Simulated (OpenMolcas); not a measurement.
# CH3Br (bromomethane): a chain of runs

Wanted: the energy (HF/ANO-S-MB), then a single-point energy (CASSCF(14,11)/ANO-S-VDZ), then a single-point energy (CASPT2(14,11)/ANO-S-VDZ) of CH3Br (bromomethane). 

The results are computed with OpenMolcas 26.06.

**1. The structure to begin with**

CH3Br: 5 atoms, total charge 0, spin state singlet. SMILES: `CBr`. Geometry: relaxed at PBE0-D4/def2-TZVP.

Bond lengths: C1–Br2 1.933 Å, C1–H3 1.086 Å, C1–H4 1.086 Å, C1–H5 1.086 Å. Angles: Br2–C1–H3 108.0°, Br2–C1–H4 108.0°, Br2–C1–H5 108.0°, H3–C1–H4 110.9°, H3–C1–H5 110.9°, H4–C1–H5 110.9°.

**2. A single-point energy at HF/ANO-S-MB (run 1)**

step1.input reads:

```
* CH3Br Hartree-Fock
&GATEWAY
Coord
5
bohr
C     -0.20087789     0.23357015     0.16705179
Br     1.89180482    -2.20039710    -1.57451981
H      0.97604354     1.84002633     0.66386079
H     -0.95676834    -0.66915202     1.84815215
H     -1.71020214     0.79595264    -1.10454492
Basis=ANO-S-MB
Group=NoSym
&SEWARD
&SCF
PrOrbitals=0
```

Launch:

```console
export MOLCAS_MEM=1860
pymolcas step1.input > step1.log
```

The log of the run:

```text
--- Start Module: gateway ---
[...]
--- Stop Module: gateway /rc=_RC_ALL_IS_WELL_ ---
--- Start Module: seward ---
[...]
      Basis functions           26
--- Stop Module: seward /rc=_RC_ALL_IS_WELL_ ---
[...]
--- Start Module: scf ---
[...]
       Convergence after   8 Iterations
[...]
::    Total SCF energy                              -2611.9132181865
[...]
      Total spin, S                                     0.0000000000
[...]
      Total electronic charge=   44.000000
      Total            charge=   -0.000000
[...]
      Dipole Moment (debye):
      Origin of the operator (angstrom)=    0.8178   -0.9512   -0.6807
                   X= -6.5405E-01               Y=  7.6089E-01               Z=  5.4462E-01           Total=  1.1416E+00
      Quadrupole Moment (debye*angstrom):
[...]
--- Stop Module: scf /rc=_RC_ALL_IS_WELL_ ---
[...]
```

Wall time 2.1 s (1 thread of Arm Neoverse V1, shared host); peak memory 0.37 GiB.

**3. A single-point energy at CASSCF(14,11)/ANO-S-VDZ (RICD fitting) (run 2)**

step2.input reads:

```
&GATEWAY
  Coord
  5
  bohr
  C     -0.20087789     0.23357015     0.16705179
  Br     1.89180482    -2.20039710    -1.57451981
  H      0.97604354     1.84002633     0.66386079
  H     -0.95676834    -0.66915202     1.84815215
  H     -1.71020214     0.79595264    -1.10454492
  Basis
  ANO-S-MB
  Group
  NoSym

&SEWARD

&RASSCF
  FileOrb
  $CurrDir/step1.ScfOrb
  Spin
  1
  Nactel
  14 0 0
  Inactive
  15
  Ras2
  11
  OrbListing
  Nothing
>>> COPY $Project.RunFile RUNFIL1
>>> COPY $Project.RasOrb INPORB

&GATEWAY
  Coord
  5
  bohr
  C     -0.20087789     0.23357015     0.16705179
  Br     1.89180482    -2.20039710    -1.57451981
  H      0.97604354     1.84002633     0.66386079
  H     -0.95676834    -0.66915202     1.84815215
  H     -1.71020214     0.79595264    -1.10454492
  Basis
  ANO-S-VDZ
  Group
  NoSym
  RICD

&SEWARD
>>> COPY $Project.RunFile RUNFIL2

&EXPBAS

&RASSCF
  FileOrb
  $Project.ExpOrb
  Spin
  1
  Nactel
  14 0 0
  Inactive
  15
  Ras2
  11
  OrbListing
  Nothing
  OrbAppear
  Compact
```

Launch:

```console
export MOLCAS_MEM=1860
pymolcas step2.input > step2.log
```

The log of the run:

```text
--- Start Module: gateway ---
[...]
--- Stop Module: gateway /rc=_RC_ALL_IS_WELL_ ---
[...]
      Basis functions           26
[...]
      Number of active orbitals                 11
[...]
      Spin quantum number                      0.0
[...]
      Active orbitals                           11
[...]
      Number of CSFs                         32670
[...]
      Number of root(s) required                 1
[...]
      Convergence after  5 iterations
[...]
      printout of CI-coefficients larger than  0.05 for root  1
      energy=   -2611.988904
      conf/sym  11111111111     Coeff  Weight
             1  22222220000  -0.97425 0.94916
          1156  22220222000   0.12625 0.01594
          2061  22202220020   0.06501 0.00423
          2394  2u2d2220ud0  -0.05581 0.00311
          2856  22022220002   0.06485 0.00421
          2959  2ud22220u0d   0.05593 0.00313
      Natural orbitals and occupation numbers for root  1
      sym 1:   1.999050   1.984311   1.977732   1.977725   1.959424   1.998995   1.998995   0.042935   0.019542   0.020650
               0.020642
[...]
::    RASSCF root number  1 Total energy:  -2611.98890396
[...]
      Basis functions           37
[...]
      Convergence after 11 iterations
[...]
      Natural orbitals and occupation numbers for root  1
      sym 1:   1.999473   1.981766   1.974936   1.974929   1.960759   1.999489   1.999489   0.040866   0.021303   0.023499
               0.023491
[...]
::    RASSCF root number  1 Total energy:  -2612.11589127
[...]
      Total electronic charge=   44.000000
      Total            charge=   -0.000000
[...]
      Dipole Moment (debye):
      Origin of the operator (angstrom)=    0.8178   -0.9512   -0.6807
                   X= -1.3126E+00               Y=  1.5267E+00               Z=  1.0924E+00           Total=  2.2906E+00
      Quadrupole Moment (debye*angstrom):
[...]
```

Wall time 19 s (1 thread of Arm Neoverse V1, shared host); peak memory 0.37 GiB.

**4. A single-point energy at CASPT2(14,11)/ANO-S-VDZ (RICD fitting, ipea shift 0.25 Eh, pt2 variant SS) (run 3)**

step3.input reads:

```
&GATEWAY
Coord
5
bohr
C     -0.20087789     0.23357015     0.16705179
Br     1.89180482    -2.20039710    -1.57451981
H      0.97604354     1.84002633     0.66386079
H     -0.95676834    -0.66915202     1.84815215
H     -1.71020214     0.79595264    -1.10454492
Basis = ANO-S-VDZ
Group = NoSym
RICD
&SEWARD
&RASSCF
FileOrb = $CurrDir/step2.RasOrb
Spin = 1
Nactel = 14 0 0
Inactive = 15
Ras2 = 11
OrbListing = Nothing
OrbAppear = Compact
&CASPT2
Imaginary = 0.2
```

Launch:

```console
export MOLCAS_MEM=1860
pymolcas step3.input > step3.log
```

The log of the run:

```text
--- Start Module: gateway ---
[...]
--- Stop Module: gateway /rc=_RC_ALL_IS_WELL_ ---
[...]
      Basis functions           37
[...]
--- Start Module: rasscf ---
[...]
      Number of active orbitals                 11
[...]
      Spin quantum number                      0.0
[...]
      Active orbitals                           11
[...]
      Number of CSFs                         32670
[...]
      Number of root(s) required                 1
[...]
      Convergence after  7 iterations
[...]
      printout of CI-coefficients larger than  0.05 for root  1
      energy=   -2612.115891
      conf/sym  11111111111     Coeff  Weight
             1  22222220000  -0.97298 0.94669
          1156  22220222000   0.12081 0.01459
          2061  22202220020   0.06866 0.00471
          2276  22ud22200ud  -0.05392 0.00291
          2394  2u2d2220ud0  -0.06162 0.00380
          2856  22022220002   0.06857 0.00470
[...]
      Natural orbitals and occupation numbers for root  1
      sym 1:   1.999473   1.981766   1.974938   1.974930   1.960761   1.999489   1.999489   0.040865   0.021303   0.023497
               0.023490
[...]
::    RASSCF root number  1 Total energy:  -2612.11589127
[...]
      Total electronic charge=   44.000000
      Total            charge=   -0.000000
[...]
      Dipole Moment (debye):
      Origin of the operator (angstrom)=    0.8178   -0.9512   -0.6807
                   X= -1.3127E+00               Y=  1.5267E+00               Z=  1.0924E+00           Total=  2.2907E+00
      Quadrupole Moment (debye*angstrom):
[...]
--- Stop Module: rasscf /rc=_RC_ALL_IS_WELL_ ---
[...]
--- Start Module: caspt2 ---
[...]
      E2 (Variational):          -0.0411109962
      Total energy:           -2612.1570022637
[...]
      Reference weight:           0.98094
[...]
::    CASPT2 Root  1     Total energy:  -2612.15700226
[...]
--- Stop Module: caspt2 /rc=_RC_ALL_IS_WELL_ ---
[...]
```

Run time: 20 s. Hardware: 1 thread of Arm Neoverse V1, shared host; peak memory 0.14 GiB.

**5. Results**

| quantity | value |
| --- | --- |
| run 1, HF/ANO-S-MB: total energy | -2611.91322 Eh |
| run 1, HF/ANO-S-MB: dipole moment | 1.14 D |
| run 1, HF/ANO-S-MB: HOMO energy | -11.87 eV |
| run 1, HF/ANO-S-MB: LUMO energy | 3.93 eV |
| run 1, HF/ANO-S-MB: HOMO–LUMO gap | 15.80 eV |
| run 2, CASSCF(14,11)/ANO-S-VDZ: total energy | -2612.11589 Eh |
| run 2, CASSCF(14,11)/ANO-S-VDZ: dipole moment (CASSCF density) | 2.29 D |
| run 3, CASPT2(14,11)/ANO-S-VDZ: total energy | -2612.15700 Eh |
| run 3, CASPT2(14,11)/ANO-S-VDZ: dipole moment (CASSCF density) | 2.29 D |

In words: Mulliken charges (run 1, HF/ANO-S-MB) run from -0.78 on C1 to +0.25 on H5; they depend strongly on the basis. Mulliken charges (run 3, CASPT2(14,11)/ANO-S-VDZ) of the CASSCF density run from -0.36 on C1 to +0.14 on H3; they depend strongly on the basis.
